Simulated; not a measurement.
# Sn3GeO8: the cell at several levels of theory, part 3 of 3

The system is Sn3GeO8, rutile host, a generated structure that needn't be the ground state.

Plane waves. Earlier steps stand in the parts before.

### 4 PBEsol: cell and atoms

It starts from the cell of step 2.

File input.yaml:

```yaml
crystal:
  lattice:
    - [3.3454395056, -3.3602076652, 0.0]
    - [3.3454395056, 3.3602076652, 0.0]
    - [0.0, 0.0, 6.3192127937]
  atoms:
    - { symbol: Sn, position: [0.5, 0.5, 0.0] }
    - { symbol: Sn, position: [0.0, 0.0, 0.7435009538] }
    - { symbol: O, position: [0.1923553002, 0.1923553002, 0.0] }
    - { symbol: O, position: [0.8076446998, 0.8076446998, 0.0] }
    - { symbol: O, position: [0.6872395765, 0.3127604235, 0.7340296891] }
    - { symbol: O, position: [0.3127604235, 0.6872395765, 0.7340296891] }
    - { symbol: Ge, position: [0.5, 0.5, 0.5] }
    - { symbol: Sn, position: [0.0, 0.0, 0.2564990462] }
    - { symbol: O, position: [0.2072574206, 0.2072574206, 0.5] }
    - { symbol: O, position: [0.7927425794, 0.7927425794, 0.5] }
    - { symbol: O, position: [0.6872395765, 0.3127604235, 0.2659703109] }
    - { symbol: O, position: [0.3127604235, 0.6872395765, 0.2659703109] }
kpoints:
  mp_grid: { grid: [6, 6, 4] }
hamiltonian:
  xc: pbesol
scf:
  occupations: { method: fermi_dirac, width: 0.02 }
relax:
  f_tol: 0.005
  cell: {}
output:
  write_density: true
  write_potential: true
  elf: true
  volumetric_format: npy
```

Standard output:

```text
Engine: dft, x86_64-unknown-linux-gnu
Pseudopotentials: kind: paw
Pseudopotential: Sn, paw, valence charge 14, recommended cutoff 420 eV (normal), Sn.paw
Pseudopotential: O, paw, valence charge 6, recommended cutoff 420 eV (normal), O.paw
Pseudopotential: Ge, paw, valence charge 14, recommended cutoff 420 eV (normal), Ge.paw
Functional definition: PBEsol
  exchange = pbesol_x
  correlation = pbesol_c
Crystal: 12 atoms, lattice volume = 142.073 Å³
Basis set: ecut = 420 eV, 2773 PW (Γ), exchange–correlation on 64×64×90 points (8 copies of the dense FFT grid, shifted against one another)
Bands: 64, of which v1, the nominal top of the filled ones, is band 52 counted from 1 (51 counted from 0)
Symmetry: 8 space group operations
Space group: Cmmm (ITA 65), of the structure as read, at distance tolerance 5.2e-5 Å
k-points: 39 of 144
Non-local potential: Sn, projectors of the file, l = 0: 2, l = 1: 2, l = 2: 2, l = 3: 2
Non-local potential: O, projectors of the file, l = 0: 2, l = 1: 2, l = 2: 1
Non-local potential: Ge, projectors of the file, l = 0: 2, l = 1: 2, l = 2: 3, l = 3: 1
PAW form: soft (Blöchl's): semilocal exchange-correlation on the pseudo side does not see the compensation charge
PAW frozen core: Sn, regenerated for the run's functional, and the local potential with it (the file was generated under x = pbe(κ = 0.804, μ = 0.2195149727645171), c = pbe(β = 0.06672455060314922))
PAW frozen core: O, regenerated for the run's functional, and the local potential with it (the file was generated under x = pbe(κ = 0.804, μ = 0.2195149727645171), c = pbe(β = 0.06672455060314922))
PAW frozen core: Ge, regenerated for the run's functional, and the local potential with it (the file was generated under x = pbe(κ = 0.804, μ = 0.2195149727645171), c = pbe(β = 0.06672455060314922))
PAW one-centre angular grid: Sn, 590 points (default); XC on 64 Gauss nodes
PAW one-centre angular grid: O, 110 points (default); XC on 64 Gauss nodes
PAW one-centre angular grid: Ge, 590 points (default); XC on 64 Gauss nodes
Initial density: superposition of atomic densities (neutral atoms: chi_scale 0, normalization atom), corrected by the library's trained network
Initial wavefunctions: pseudopotential atomic-orbital guess
Functional: x = pbesol(κ = 0.804, μ = 0.12345679012345678), c = pbesol(β = 0.046)
SCF iter   1: F=—  HF=-26589.582591 eV  |F-HF|=—  |Δ(HF+E_count)|=         —  Δρ=1.63e-2  dr2=3.00e-1  ethr=1.77e-3  ⟨swp⟩=7.2  Hψ=11052  notcnv=0  defer=4
preconditioner: auto → Resta (q_TF=auto, 2.590 Å⁻¹)  ε∞=3.6  [insulator: Δε(μ)=0.409 eV  Ē_g=19.713 eV  σ=0.020 eV  W_gap=1.00  n_scr=36 (ndim 8)  ℏωp=31.8 eV  f_vac=0.033  D(μ)=0.00/eV (n_scr^D=0)  ε∞_Penn≈3.6]
SCF iter   2: F=—  HF=-26589.496968 eV  |F-HF|=—  |Δ(HF+E_count)|=   8.56e-2  Δρ=2.54e-3  dr2=4.55e-3  ethr=2.89e-4  ⟨swp⟩=2.1  Hψ=3865  notcnv=0  defer=292
SCF iter   3: F=—  HF=-26589.496485 eV  |F-HF|=—  |Δ(HF+E_count)|=   4.84e-4  Δρ=1.16e-3  dr2=1.34e-3  ethr=4.38e-6  ⟨swp⟩=2.0  Hψ=4408  notcnv=0  defer=292
SCF iter   4: F=—  HF=-26589.496743 eV  |F-HF|=—  |Δ(HF+E_count)|=   2.59e-4  Δρ=4.80e-4  dr2=2.70e-4  ethr=1.28e-6  ⟨swp⟩=3.0  Hψ=4198  notcnv=0  defer=292
SCF iter   5: F=—  HF=-26589.496304 eV  |F-HF|=—  |Δ(HF+E_count)|=   4.39e-4  Δρ=1.54e-4  dr2=3.48e-5  ethr=2.60e-7  ⟨swp⟩=2.0  Hψ=4232  notcnv=0  defer=292
SCF iter   6: F=—  HF=-26589.496660 eV  |F-HF|=—  |Δ(HF+E_count)|=   3.56e-4  Δρ=5.72e-5  dr2=4.18e-6  ethr=3.35e-8  ⟨swp⟩=2.1  Hψ=3358  notcnv=0  defer=292
SCF iter   7: F=—  HF=-26589.496662 eV  |F-HF|=—  |Δ(HF+E_count)|=   1.21e-6  Δρ=2.10e-5  dr2=5.49e-7  ethr=4.02e-9  ⟨swp⟩=2.0  Hψ=4232  notcnv=0  defer=292
SCF iter   8: F=-26589.496662 eV  HF=-26589.496662 eV  |F-HF|=6.49e-9  |Δ(HF+E_count)|=   4.47e-7  Δρ=5.08e-6  dr2=3.81e-8  ethr=9.62e-11  ⟨swp⟩=9.3  Hψ=16649  notcnv=0
SCF 1 converged in 8 iterations: F = -26589.496662 eV  dr2 = 3.81e-8
relax step   1: F+E_penalty+E_count = -26589.49666206 eV  Δ(F+E_penalty+E_count) = +0.000e0 eV  max|allowed force component| = 7.213e-2 eV/Å  Δτ_max = 0.0000 Å  P = -6.094 GPa  Ω = 142.073 Å³  (8 SCF iters, dr2 threshold 1.00e-7 eV, accepted)
[... from here on, the SCF cycles and remarks between the steps are left out ...]
relax step   2: F+E_penalty+E_count = -26589.59862179 eV  Δ(F+E_penalty+E_count) = -1.020e-1 eV  max|allowed force component| = 2.133e-1 eV/Å  Δτ_max = 0.0045 Å  P = -0.578 GPa  Ω = 138.165 Å³  energy of the carried Pulay correction = +2.149e-2 eV  (7 SCF iters, dr2 threshold 1.20e-6 eV, accepted)
relax step   3: F+E_penalty+E_count = -26589.60505055 eV  Δ(F+E_penalty+E_count) = -6.429e-3 eV  max|allowed force component| = 3.902e-2 eV/Å  Δτ_max = 0.0084 Å  P = +0.032 GPa  Ω = 137.705 Å³  energy of the carried Pulay correction = +2.406e-2 eV  (5 SCF iters, dr2 threshold 1.20e-6 eV, accepted)
relax step   4: F+E_penalty+E_count = -26589.60560323 eV  Δ(F+E_penalty+E_count) = -5.527e-4 eV  max|allowed force component| = 2.232e-2 eV/Å  Δτ_max = 0.0015 Å  P = +0.043 GPa  Ω = 137.655 Å³  energy of the carried Pulay correction = +2.434e-2 eV  (4 SCF iters, dr2 threshold 2.51e-7 eV, accepted)
relax step   5: F+E_penalty+E_count = -26589.60564374 eV  Δ(F+E_penalty+E_count) = -4.050e-5 eV  max|allowed force component| = 8.427e-3 eV/Å  Δτ_max = 0.0013 Å  P = -0.000 GPa  Ω = 137.657 Å³  energy of the carried Pulay correction = +2.433e-2 eV  (5 SCF iters, dr2 threshold 3.11e-8 eV, accepted)
relax step   6: F+E_penalty+E_count = -26589.60563432 eV  Δ(F+E_penalty+E_count) = +9.422e-6 eV  max|allowed force component| = 9.728e-4 eV/Å  Δτ_max = 0.0005 Å  P = -0.000 GPa  Ω = 137.662 Å³  energy of the carried Pulay correction = +2.430e-2 eV  (5 SCF iters, dr2 threshold 8.86e-9 eV, accepted)
relax step   7: F+E_penalty+E_count = -26589.58408920 eV  Δ(F+E_penalty+E_count) = +2.155e-2 eV  max|allowed force component| = 7.870e-4 eV/Å  Δτ_max = 0.0000 Å  P = -0.243 GPa  Ω = 137.662 Å³  stress off target by 2.48e-1 GPa  SCF on the basis re-selected at this cell (its energy is not comparable with the rows above)  (6 SCF iters)
relax step   8: F+E_penalty+E_count = -26589.58514034 eV  Δ(F+E_penalty+E_count) = -1.051e-3 eV  max|allowed force component| = 3.104e-4 eV/Å  Δτ_max = 0.0003 Å  P = -0.006 GPa  Ω = 137.498 Å³  energy of the carried Pulay correction = +9.241e-4 eV  (4 SCF iters, dr2 threshold 1.54e-7 eV, accepted)
relax step   9: F+E_penalty+E_count = -26589.58425992 eV  Δ(F+E_penalty+E_count) = +8.804e-4 eV  max|allowed force component| = 3.173e-4 eV/Å  Δτ_max = 0.0000 Å  P = -0.011 GPa  Ω = 137.498 Å³  stress off target by 1.27e-2 GPa  SCF on the basis re-selected at this cell (its energy is not comparable with the rows above)  (6 SCF iters)
basis re-selected at this cell: Δ(F+E_penalty+E_count) = +8.804e-4 eV, ΔP = -0.005 GPa vs the last step (what re-selecting the basis moved, of the pressure what is left beyond the Pulay correction that the steps carried, after the strain that the cell walked since its last selection, with what the two solves' SCF thresholds leave and, on support functions, any second-order correction that the steps lacked; it is no measure of the basis error at this ecutwfc). This SCF's stress stands 1.27e-2 GPa from its target on what of the cell is left free (relax.cell.stress_tol is 5.00e-2 GPa) and its largest allowed force component is 3.17e-4 eV/Å (relax.f_tol is 5.00e-3 eV/Å): within both
SCF converged after 6 iterations
Free energy (F): -26589.584260 eV
Harris-Foulkes:  -26589.584260 eV  (|F-HF|=7.28e-12)
Internal energy: -26589.584260 eV  (E = F + TS)
E sigma→0 (E₀):  -26589.584260 eV
Fermi energy:    9.845142 eV
--- Per-component energies (eV) ---
  E_band       = -304.244939
  E_kinetic    = 2083.456927
  E_local      = -7171.388184  (includes V_loc(G=0)·N_el)
  E_nonlocal   = 732.455254
  E_hartree    = 3437.375368
  E_xc         = -1785.210042
  E_vxc        = -1093.481574  (∫ρ·V_xc dr)
  E_paw        = -15436.654862  (= ΣΔE_a)
  E_vpaw       = -1730.058314  (= ΣTr[D̂ρ^β])
  E_aug_tail   = 0.020228  (compensation charges beyond the density's cutoff)
  E_ewald      = -8451.693708
  E_core_change = 2.054759  (= ΣΔE_core)
  E_smearing   = -0.000000  (= −TS)
  E_closure    = -0.000000  (closes the sum)
  Σ components = -26589.584260   (vs F -26589.584260, Δ=0.00e0)
--- Forces (eV/Å), atoms counted from 1 ---
  atom   1  Sn     0.00000000    -0.00000000     0.00000000
  atom   2  Sn     0.00000000     0.00000000     0.00031731
  atom   3  O     -0.00010315     0.00000000     0.00000000
  atom   4  O      0.00010315    -0.00000000    -0.00000000
  atom   5  O      0.00000000     0.00000736     0.00005388
  atom   6  O     -0.00000000    -0.00000736     0.00005388
  atom   7  Ge    -0.00000000    -0.00000000     0.00000000
  atom   8  Sn    -0.00000000    -0.00000000    -0.00031731
  atom   9  O      0.00006449    -0.00000000     0.00000000
  atom  10  O     -0.00006449     0.00000000    -0.00000000
  atom  11  O      0.00000000     0.00000736    -0.00005388
  atom  12  O     -0.00000000    -0.00000736    -0.00005388
  max |Σ_I F_I| component: 3.47e-18 eV/Å
--- Stress (GPa, compression-positive) ---
       -0.012703       0.000000       0.000000
        0.000000      -0.011231      -0.000000
        0.000000      -0.000000      -0.010013
  P = ⅓ Tr σ = -0.0113 GPa (-0.113 kbar)
--- Band table (eV; the first three rows and the last of 39) ---
  k-point 0: bands = ["-14.5822", "-14.5777", "-14.4044", "-14.3800", "-14.3764", "-11.7412", "-11.6697", "-11.1600", "-11.0952", "-11.0637", "-10.8365", "-10.7968", "-10.7717", "-10.6968", "-10.6955", "-10.6198", "-10.5944", "-10.5832", "-10.5701", "-10.5499", "-9.9064", "-8.1689", "-8.0164", "-7.9638", "-7.7296", "-6.5887", "-6.3714", "-6.2801", "0.4140", "1.5109", "1.9553", "4.5660", "4.6590", "4.8174", "5.2114", "5.2175", "5.2496", "5.3428", "5.9175", "6.2859", "6.6281", "7.0754", "7.2611", "7.3878", "7.7084", "7.8055", "7.8238", "7.9328", "8.1664", "8.5852", "8.6753", "9.4026", "10.2875", "14.7681", "15.0960", "15.2609", "15.4648", "15.8558", "18.4159", "19.2230", "19.7159", "19.9047", "19.9774", "20.0211"]
[... 3 lines left out ...]
--- Relaxed structure (7 steps of the walk, 7 accepted, 2 SCFs on fresh bases) ---
  F+E_penalty+E_count = -26589.58425992 eV   max|allowed force component| = 3.173e-4 eV/Å   (the final SCF, on the basis selected at the relaxed cell)
  cell:  # Å, volume = 137.4982 Å³
    - [3.305140214701594, -3.3183999222734437, -6.085706480998687e-34]
    - [3.305140214701594, 3.3183999222734437, -6.705821880558824e-34]
    - [-1.1497913791244742e-33, -5.830950877016067e-35, 6.268281704004367]
  atoms:
    - { symbol: Sn, position: [0.5, 0.5, -2.2876312981397912e-20] }
    - { symbol: Sn, position: [-2.022555275333146e-21, -6.781416253053429e-22, 0.7433527364228899] }
    - { symbol: O, position: [0.1925339221900432, 0.1925339221900432, -2.2876312981398008e-20] }
    - { symbol: O, position: [0.8074660778099567, 0.8074660778099567, -2.287631298139807e-20] }
    - { symbol: O, position: [0.6875717534249, 0.31242824657510004, 0.7338351411288602] }
    - { symbol: O, position: [0.31242824657510004, 0.6875717534249, 0.7338351411288602] }
    - { symbol: Ge, position: [0.5, 0.5, 0.5] }
    - { symbol: Sn, position: [-2.0225552753331785e-21, -6.781416253053752e-22, 0.2566472635771102] }
    - { symbol: O, position: [0.20813842950499992, 0.20813842950499992, 0.5] }
    - { symbol: O, position: [0.7918615704950002, 0.7918615704950002, 0.5] }
    - { symbol: O, position: [0.6875717534249, 0.31242824657510004, 0.2661648588711399] }
    - { symbol: O, position: [0.31242824657510004, 0.6875717534249, 0.2661648588711399] }
```

It took 21 s on 1 × NVIDIA H100 80GB HBM3 with 2 threads of AMD EPYC 7R13 (Zen 3), shared host; peak host memory 1.2 GiB.

The path of the relaxation:

```tsv
step	energy change (meV/atom)	largest force (eV/Å)	pressure (GPa)	volume (Å³/atom)
1	0.0	0.0721	-6.09	11.839
2	-8.5	0.2133	-0.58	11.514
3	-9.0	0.0390	0.03	11.475
4	-9.1	0.0223	0.04	11.471
5	-9.1	0.0084	0.00	11.471
6	-9.1	0.0010	0.00	11.472
7	-7.3	0.0008	-0.24	11.472
8	-7.4	0.0003	-0.01	11.458
9	-7.3	0.0003	-0.01	11.458
```

Steps 7, 9 solve the same cell on a plane-wave basis chosen anew, so the energy can jump there without a move.

The table lists every geometry solved, with passes on a fresh basis, whose energies don't compare exactly with the rows above.

```
                       before   after   change
                a (Å)   6.691   6.610  -1.20 %
                b (Å)   6.720   6.637  -1.24 %
                c (Å)   6.319   6.268  -0.81 %
     volume (Å³/atom)  11.839  11.458  -3.22 %
shortest distance (Å)   1.942   1.923  -0.96 %
          space group    Cmmm    Cmmm     same
```

The maps below are laid out on this run's own conventional cell (a, b, c = 6.610, 6.637, 6.268 Å).

Density in a lattice plane of the grid's cell (edges 6.61 and 6.27 Å, at 0.000 of the third edge), which holds Sn and O and Ge.

Ten even steps from ' ' (0.06 e/Å³) to '@' (57.28 e/Å³):
```
                      ......                    
                                                
                                                
::..                                          ..
::..                                          ..
..                                              
                                                
                      ..::..                    
          ..          ==@@==          ..        
                      ..::..                    
                                                
..                                              
::..                                          ..
::..                                          ..
                                                
                                                
                      ......                    
        ....          ::::::          ....      
```
Columns run along the first of these edges and rows up along the second, over one cell in 24 and 18 even steps from the bottom left corner. Atoms in the plane (fractional): Sn at (0.50, 1.00), Sn at (0.00, 0.74), O at (0.19, 1.00), O at (0.81, 1.00), Ge at (0.50, 0.50), Sn at (0.00, 0.26), O at (0.21, 0.50), O at (0.79, 0.50).

ELF in the same plane.

Ten even steps from '0' (0.00) to '9' (0.80):
```
137988994210001249988973
223799862122122126899732
112245310111111101354221
001211000001110000011210
001221000001110000012210
012245420111211102454221
223699863222222236899632
126998996320002369989962
137962698310001389626973
126998996320002369989962
223699863222222236899632
012245420111211102454221
001221000001110000012210
001211000001110000011210
112245310111111101354221
223799862122122126899732
137988994210001249988973
138843895200000259834883
```
Columns run along the first of these edges and rows up along the second, over one cell in 24 and 18 even steps from the bottom left corner. Atoms in the plane (fractional): Sn at (0.50, 1.00), Sn at (0.00, 0.74), O at (0.19, 1.00), O at (0.81, 1.00), Ge at (0.50, 0.50), Sn at (0.00, 0.26), O at (0.21, 0.50), O at (0.79, 0.50).

Both are smooth fields of the valence electrons: close to the nuclei they are not physical.

The highest ELF values outside the cores: 0.86 beside O, off the lines to its neighbours, 0.6 Å from O.

### 5 Results

This closing draws on all 3 parts.

| level | a (Å) | b (Å) | c (Å) | volume (Å³/atom) | space group | SCF geometries |
| --- | --- | --- | --- | --- | --- | --- |
| PBE | 6.691 | 6.720 | 6.319 | 11.839 | Cmmm | 9 |
| r2SCAN | 6.592 | 6.621 | 6.244 | 11.357 | Cmmm | 7 |
| PBEsol | 6.610 | 6.637 | 6.268 | 11.458 | Cmmm | 9 |

What this shows: From the start to the first minimum the volume moved by +1.4 %. r2SCAN gives the smallest cell and PBE the largest; they differ by 4.3 % in volume, a mean of 1.4 % in length.
